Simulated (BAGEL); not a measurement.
# TiF4 (SMILES [F][Ti]([F])([F])[F]) at HF/def2-SVP (density fitting with qzvpp-jkfit)

Aim: the vertical ionisation energy of TiF4 at HF/def2-SVP (density fitting with qzvpp-jkfit), from 2 runs. 

The calculation is run with BAGEL 1.2.2.

8 further runs of the same task are left out: 7 that didn't finish, 1 set aside as unsound or not needed.

## Step 1: Starting point

The species is TiF4 (5 atoms), meant as a singlet with charge 0. As SMILES, `[F][Ti]([F])([F])[F]`. The shape comes from GFN2-xTB, which is rough for such elements, and wasn't checked as a minimum.

Bond lengths: Ti1–F2 1.692 Å, Ti1–F3 1.692 Å, Ti1–F4 1.692 Å, Ti1–F5 1.692 Å. Angles: F2–Ti1–F3 109.5°, F2–Ti1–F4 109.5°, F2–Ti1–F5 109.5°, F3–Ti1–F4 109.5°, F3–Ti1–F5 109.5°, F4–Ti1–F5 109.5°.

## Step 2: The energy at HF/def2-SVP (density fitting with qzvpp-jkfit)

The input, hf.json:

```json
{ "bagel": [

{
  "title": "molecule",
  "basis": "svp",
  "df_basis": "qzvpp-jkfit",
  "angstrom": "true",
  "geometry": [
    { "atom": "Ti", "xyz": [   -0.000040,   -0.000090,   -0.000060 ] },
    { "atom": "F", "xyz": [    0.009040,   -0.015130,    1.692100 ] },
    { "atom": "F", "xyz": [    1.592360,    0.008920,   -0.572410 ] },
    { "atom": "F", "xyz": [   -0.804000,    1.384760,   -0.547370 ] },
    { "atom": "F", "xyz": [   -0.797350,   -1.378470,   -0.572260 ] }
  ]
},
{
  "title": "hf"
},
{
  "title": "print",
  "file": "orbitals.molden",
  "orbitals": "true"
}

]}
```

Run with:

```sh
BAGEL_NUM_THREADS=1 BAGEL hf.json > hf.out
```

Log:

```text
* using 1 threads per process

  ===============================================================
  ===============================================================

  *** Geometry ***

  { "atom" : "Ti", "xyz" : [     -0.000076,     -0.000170,     -0.000113 ] },
  { "atom" : "F", "xyz" : [      0.017083,     -0.028592,      3.197606 ] },
  { "atom" : "F", "xyz" : [      3.009124,      0.016856,     -1.081698 ] },
  { "atom" : "F", "xyz" : [     -1.519340,      2.616817,     -1.034379 ] },
  { "atom" : "F", "xyz" : [     -1.506773,     -2.604931,     -1.081415 ] },

  Number of auxiliary basis functions:      572

  Since a DF basis is specified, we compute 2- and 3-index integrals:
    o Being stored without compression. Storage requirement is 0.035 GB

  Number of basis functions:       87
  Number of electrons      :       58

    * METHOD: MOLECULE                             0.73

  *** RHF ***

  === Nuclear Repulsion ===
   340.7431996135

      * DIIS with orbital gradients will be used.

  === RHF iteration (svp) ===
      0      -1245.35526973          0.03105432           0.20
      1      -1245.20744717          0.04135881           0.18
      2      -1245.97536056          0.00198693           0.18
      3      -1245.97834310          0.00037974           0.18
      4      -1245.97852032          0.00011765           0.15
      5      -1245.97854919          0.00003835           0.16
      6      -1245.97855309          0.00001152           0.16
      7      -1245.97855338          0.00000375           0.15
      8      -1245.97855338          0.00000097           0.15
      9      -1245.97855339          0.00000018           0.23
     10      -1245.97855338          0.00000004           0.20
     11      -1245.97855339          0.00000001           0.16
     12      -1245.97855339          0.00000000           0.20
    * SCF iteration converged.

    * Permanent dipole moment:
           (    0.000204,     0.000690,     0.000452) a.u.

    * METHOD: HF                                   2.72

    * METHOD: PRINT                                0.01

  ===============================================================
```

Wall time 4.2 s (1 thread of Intel Xeon at 2.50GHz (Skylake/Cascade Lake), shared host).

## Step 3: The doublet cation

The input, input.json:

```json
{ "bagel" : [

{
  "title" : "molecule",
  "basis" : "svp",
  "df_basis" : "qzvpp-jkfit",
  "angstrom" : true,
  "geometry" : [
    { "atom" : "Ti", "xyz" : [      -0.000040,      -0.000090,      -0.000060 ] },
    { "atom" : "F", "xyz" : [       0.009040,      -0.015130,       1.692100 ] },
    { "atom" : "F", "xyz" : [       1.592360,       0.008920,      -0.572410 ] },
    { "atom" : "F", "xyz" : [      -0.804000,       1.384760,      -0.547370 ] },
    { "atom" : "F", "xyz" : [      -0.797350,      -1.378470,      -0.572260 ] }
  ]
},

{ "title" : "uhf", "charge" : 1, "nopen" : 1 },

{ "title" : "print", "file" : "orbitals.molden", "orbitals" : true }

]}
```

Run with:

```sh
BAGEL_NUM_THREADS=1 BAGEL input.json > input.out
```

Log:

```text
* using 1 threads per process

  ===============================================================
  ===============================================================

  *** Geometry ***

  { "atom" : "Ti", "xyz" : [     -0.000076,     -0.000170,     -0.000113 ] },
  { "atom" : "F", "xyz" : [      0.017083,     -0.028592,      3.197606 ] },
  { "atom" : "F", "xyz" : [      3.009124,      0.016856,     -1.081698 ] },
  { "atom" : "F", "xyz" : [     -1.519340,      2.616817,     -1.034379 ] },
  { "atom" : "F", "xyz" : [     -1.506773,     -2.604931,     -1.081415 ] },

  Number of auxiliary basis functions:      572

  Since a DF basis is specified, we compute 2- and 3-index integrals:
    o Being stored without compression. Storage requirement is 0.035 GB

  Number of basis functions:       87
  Number of electrons      :       58

    * METHOD: MOLECULE                             0.77

  *** Open-shell HF ***

  === Nuclear Repulsion ===
   340.7431996135

      * DIIS with orbital gradients will be used.

  === UHF iteration (svp) ===
      0      -1244.79369216          0.05587117           0.43
      1      -1244.37892021          0.09413569           0.42
      2      -1244.70484495          0.06607452           0.38
      3      -1245.36722960          0.00581521           0.43
      4      -1245.38645072          0.00437554           0.38
      5      -1245.39478682          0.00250590           0.40
      6      -1245.40361921          0.00096904           0.38
      7      -1245.40591612          0.00058502           0.38
      8      -1245.40610811          0.00048014           0.40
      9      -1245.40633177          0.00010106           0.41
     10      -1245.40639960          0.00005050           0.44
     11      -1245.40642942          0.00003812           0.39
     12      -1245.40643833          0.00003763           0.37
     13      -1245.40643949          0.00003781           0.40
     14      -1245.40643849          0.00003745           0.44
     15      -1245.40643592          0.00003650           0.43
     16      -1245.40643761          0.00003572           0.38
     17      -1245.40643902          0.00003369           0.42
     18      -1245.40643119          0.00002929           0.36
     19      -1245.40641684          0.00002358           0.40
     20      -1245.40641621          0.00001802           0.40
     21      -1245.40641774          0.00001283           0.42
     22      -1245.40642113          0.00000641           0.40
     23      -1245.40642103          0.00000314           0.38
     24      -1245.40642115          0.00000237           0.33
     25      -1245.40642130          0.00000177           0.29
     26      -1245.40642138          0.00000146           0.34
     27      -1245.40642142          0.00000132           0.39
     28      -1245.40642143          0.00000125           0.35
     29      -1245.40642143          0.00000125           0.39
     30      -1245.40642143          0.00000126           0.34
     31      -1245.40642143          0.00000123           0.36
     32      -1245.40642141          0.00000100           0.38
     33      -1245.40642140          0.00000070           0.38
     34      -1245.40642140          0.00000048           0.38
     35      -1245.40642140          0.00000035           0.42
     36      -1245.40642141          0.00000015           0.40
     37      -1245.40642141          0.00000010           0.46
     38      -1245.40642141          0.00000008           0.38
     39      -1245.40642141          0.00000007           0.36
     40      -1245.40642141          0.00000007           0.43
     41      -1245.40642141          0.00000007           0.40
     42      -1245.40642141          0.00000007           0.42
     43      -1245.40642141          0.00000007           0.41
     44      -1245.40642141          0.00000007           0.42
     45      -1245.40642141          0.00000006           0.42
     46      -1245.40642141          0.00000005           0.33
     47      -1245.40642141          0.00000003           0.30
     48      -1245.40642141          0.00000002           0.37
     49      -1245.40642141          0.00000001           0.36
    * SCF iteration converged.

    * S^2 (UHF) is 0.7540

    * Permanent dipole moment:
           (    0.956583,     1.654078,     0.686822) a.u.

    * METHOD: UHF                                 19.91

    * METHOD: PRINT                                0.02

  ===============================================================
```

Run time: 21 s. Hardware: 1 thread of Intel Xeon at 2.50GHz (Skylake/Cascade Lake), shared host.

## Step 4: Results

At HF/def2-SVP (density fitting with qzvpp-jkfit):

| quantity | value |
| --- | --- |
| singlet TiF4: total energy | -1245.97855 Eh |
| singlet TiF4: dipole moment | 0.00 D |
| singlet TiF4: HOMO energy | -18.15 eV |
| singlet TiF4: LUMO energy | 1.38 eV |
| singlet TiF4: HOMO–LUMO gap | 19.53 eV |
| doublet cation: total energy | -1245.40642 Eh |
| doublet cation: ⟨S²⟩ | 0.754 |
| vertical ionisation energy (to the doublet cation) | 15.569 eV |

Removing an electron at fixed nuclei costs 15.57 eV (1502 kJ/mol). −ε(HOMO) before ionisation, 18.15 eV, is 2.58 eV above this ionisation energy.
